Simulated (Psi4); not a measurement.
# CH4AlIn (SMILES [CH2]1[AlH][InH]1) at PBE/def2-SVPD (core potential)

What is the vertical electron affinity of CH4AlIn at PBE/def2-SVPD (core potential)? 

The results are computed with Psi4 1.11.

2 further runs of the same task are left out: 2 set aside as unsound or not needed.

## (1) The structure to begin with

CH4AlIn: 7 atoms, total charge 0, spin state singlet. As SMILES, `[CH2]1[AlH][InH]1`. Geometry: relaxed at PBE0-D4/def2-TZVP.

Bond lengths: C1–Al2 1.874 Å, Al2–In3 2.543 Å, C1–H4 1.102 Å, C1–H5 1.092 Å, Al2–H6 1.584 Å, In3–H7 1.731 Å. Angles: C1–Al2–In3 65.0°, C1–Al2–H6 138.7°, In3–Al2–H6 138.8°, Al2–C1–H4 120.2°, Al2–C1–H5 127.0°, Al2–In3–H7 161.6°, H4–C1–H5 107.9°.

## (2) Energy and gradient at PBE/def2-SVPD (core potential)

The input, input.inp:

```
memory 1600 MB

molecule m {
  0 1
  C
  Al 1 R2
  In 1 R3 2 A3
  H 1 R4 2 A4 3 D4
  H 1 R5 4 A5 3 D5
  H 2 R6 1 A6 5 D6
  H 3 R7 1 A7 5 D7

  R2 = 1.873916
  R3 = 2.440184
  A3 = 70.84442
  R4 = 1.101674
  A4 = 120.23618
  D4 = 65.08216
  R5 = 1.091955
  A5 = 107.916
  D5 = 142.37045
  R6 = 1.583697
  A6 = 138.66578
  D6 = -5.85874
  R7 = 1.73078
  A7 = 117.47144
  D7 = -53.85116
  units angstrom
  symmetry c1
}

set globals {
  basis                def2-SVPD
  reference            rks
  puream               true
  e_convergence        1e-09
  d_convergence        1e-08
  scf_type             pk
  dft_radial_points    99
  dft_spherical_points 590
}

e, wfn = gradient("pbe", return_wfn=True)
oeprop(wfn, "WIBERG_LOWDIN_INDICES", "QUADRUPOLE", "MAYER_INDICES")
print_variables()
```

Run with:

```bash
$ psi4 -n 1 input.inp input.out
```

input.out:

```text
[...]
    !!!  WARNING: ECP capability is in beta. Please check occupations closely.  !!!
[...]
  Running in c1 symmetry.
[...]
  Nuclear repulsion =  142.991869502866479
[...]
  Multiplicity = 1
[...]
  Nalpha       = 22
  Nbeta        = 22
[...]
    Number of basis functions: 108
[...]
   @RKS iter   1:  -471.97978799475061   -1.98189e-01   9.95349e-03 DIIS/ADIIS
[...]
   @RKS iter  14:  -472.69985488807998   -6.87805e-12   3.80349e-09 DIIS
[...]
    Orbital Energies [Eh]
    ---------------------
    Doubly Occupied:
       1A    -55.378211     2A     -9.879547     3A     -4.482113
       4A     -3.930260     5A     -2.928171     6A     -2.920958
       7A     -2.917494     8A     -2.539702     9A     -2.536245
      10A     -2.531237    11A     -0.694296    12A     -0.690770
      13A     -0.686299    14A     -0.685198    15A     -0.681476
      16A     -0.578992    17A     -0.388160    18A     -0.355040
      19A     -0.328077    20A     -0.283894    21A     -0.213448
      22A     -0.180264
[...]
  @RKS Final Energy:  -472.69985488807998
   => Energetics <=
    Nuclear Repulsion Energy =            142.9918695028664786
    One-Electron Energy =               -1010.1358559284660714
    Two-Electron Energy =                 436.4311612864446488
    DFT Exchange-Correlation Energy =     -41.9870297489250888
    Empirical Dispersion Energy =           0.0000000000000000
    VV10 Nonlocal Energy =                  0.0000000000000000
    Total Energy =                       -472.6998548880799831
[...]
  -Total Gradient:
     Atom            X                  Y                   Z
    ------   -----------------  -----------------  -----------------
       1        0.002279899135     0.001121344564    -0.001382380409
       2       -0.001679937271     0.001819290535    -0.007456404654
       3       -0.000110910924    -0.004631368720    -0.004673274555
       4       -0.007055344542    -0.003559648687     0.005542061397
       5        0.004773942346     0.007061830669     0.006508194665
       6        0.001820840481     0.001428213613    -0.002433273270
       7       -0.000033570850    -0.003241370641     0.003889903993
[...]
 Multipole Moments:
 ------------------------------------------------------------------------------------
     Multipole            Electronic (a.u.)      Nuclear  (a.u.)        Total (a.u.)
 ------------------------------------------------------------------------------------
 L = 1.  Multiply by 2.5417464519 to convert [e a0] to [Debye]
 Dipole X            :          0.5312228           -0.5036692            0.0275536
 Dipole Y            :         44.7467234          -44.5704485            0.1762750
 Dipole Z            :         -4.6087949            4.7338315            0.1250366
 Magnitude           :                                                    0.2178674
 L = 2.  Multiply by 1.3450342976 to convert [e a0^2] to [Debye ang]
 Quadrupole XX       :        -37.0612483            5.4957980          -31.5654503
 Quadrupole XY       :         -7.6136269            6.7067783           -0.9068486
[...]
```

It took 71 s on 1 thread of AMD EPYC, shared host; peak memory 0.59 GiB.

## (3) The doublet anion

The input, job.dat:

```
memory 1600 mb

molecule {
  -1 2
  C
  Al 1 r2
  In 1 r3 2 a3
  H 1 r4 2 a4 3 d4
  H 1 r5 4 a5 3 d5
  H 2 r6 1 a6 5 d6
  H 3 r7 1 a7 5 d7

  r2 = 1.873916
  r3 = 2.440184
  a3 = 70.84442
  r4 = 1.101674
  a4 = 120.23618
  d4 = 65.08216
  r5 = 1.091955
  a5 = 107.916
  d5 = 142.37045
  r6 = 1.583697
  a6 = 138.66578
  d6 = -5.85874
  r7 = 1.73078
  a7 = 117.47144
  d7 = -53.85116
  symmetry c1
}

set globals {
  basis def2-SVPD
  reference uks
  puream true
  e_convergence 1e-09
  d_convergence 1e-08
  scf_type pk
  dft_radial_points 99
  dft_spherical_points 590
  maxiter 100
}

E, wfn = gradient('pbe', return_wfn=True)
```

Run with:

```bash
$ psi4 job.dat job.out -n 1
```

job.out, cut to the lines that bear on the results:

```text
[...]
    !!!  WARNING: ECP capability is in beta. Please check occupations closely.  !!!
[...]
  Running in c1 symmetry.
[...]
  Nuclear repulsion =  142.991869502866479
[...]
  Multiplicity = 2
[...]
  Nalpha       = 23
  Nbeta        = 22
[...]
    Number of basis functions: 108
[...]
   @UKS iter   1:  -471.80961656318738   -2.80179e-02   1.07254e-02 ADIIS/DIIS
[...]
   @UKS iter  16:  -472.72464043589400   -5.16707e-11   7.41013e-09 DIIS
[...]
   @S^2 Observed:                7.551482425E-01
[...]
  @UKS Final Energy:  -472.72464043589400
   => Energetics <=
    Nuclear Repulsion Energy =            142.9918695028664786
    One-Electron Energy =               -1018.2938856661378395
    Two-Electron Energy =                 444.7436843955488257
    DFT Exchange-Correlation Energy =     -42.1663086681715242
    Empirical Dispersion Energy =           0.0000000000000000
    VV10 Nonlocal Energy =                  0.0000000000000000
    Total Energy =                       -472.7246404358940026
[...]
 Multipole Moments:
 ------------------------------------------------------------------------------------
     Multipole            Electronic (a.u.)      Nuclear  (a.u.)        Total (a.u.)
 ------------------------------------------------------------------------------------
 L = 1.  Multiply by 2.5417464519 to convert [e a0] to [Debye]
 Dipole X            :          0.5920970           -0.5036692            0.0884279
 Dipole Y            :         45.3059384          -44.5704485            0.7354899
 Dipole Z            :         -5.2569338            4.7338315           -0.5231023
 Magnitude           :                                                    0.9068633
[...]
  -Total Gradient:
     Atom            X                  Y                   Z
    ------   -----------------  -----------------  -----------------
       1       -0.002762111122     0.007346305645     0.013997823216
       2       -0.015934430986    -0.009579416255    -0.011021774045
       3        0.012585766629    -0.006102245321    -0.018781725502
       4       -0.009160303955     0.005850317206     0.000811025078
       5        0.012101858715     0.003624353577     0.010098872953
       6        0.006556496538     0.004405926274    -0.004557385174
       7       -0.003392257296    -0.005547176912     0.009447935429
[...]
```

Run time: 1.9 min. Hardware: 1 thread of AMD EPYC, shared host; peak memory 0.59 GiB.

## (4) Outcome

Level: PBE/def2-SVPD (core potential).

| quantity | value |
| --- | --- |
| singlet CH4AlIn: total energy | -472.69985 Eh |
| singlet CH4AlIn: dipole moment | 0.55 D |
| singlet CH4AlIn: HOMO energy | -4.91 eV |
| singlet CH4AlIn: LUMO energy | -2.88 eV |
| singlet CH4AlIn: HOMO–LUMO gap | 2.03 eV |
| singlet CH4AlIn: largest force on an atom | 0.551 eV/Å |
| doublet anion: total energy | -472.72464 Eh |
| doublet anion: HOMO energy (highest over α and β) | 1.49 eV |
| doublet anion: LUMO energy (lowest over α and β) | 2.16 eV |
| doublet anion: ⟨S²⟩ | 0.755 |
| doublet anion: largest force on an atom | 1.204 eV/Å |
| vertical electron affinity (to the doublet anion) | 0.674 eV |

In words: At fixed nuclei the extra electron is bound by 0.67 eV (65.1 kJ/mol). The largest force (singlet CH4AlIn) is 0.55 eV/Å: the shape isn't a stationary point for this species at this level. The HOMO (doublet anion) lies at positive energy, 1.49 eV, as semi-local functionals often give for anions; only total energies tell whether the electron is bound.
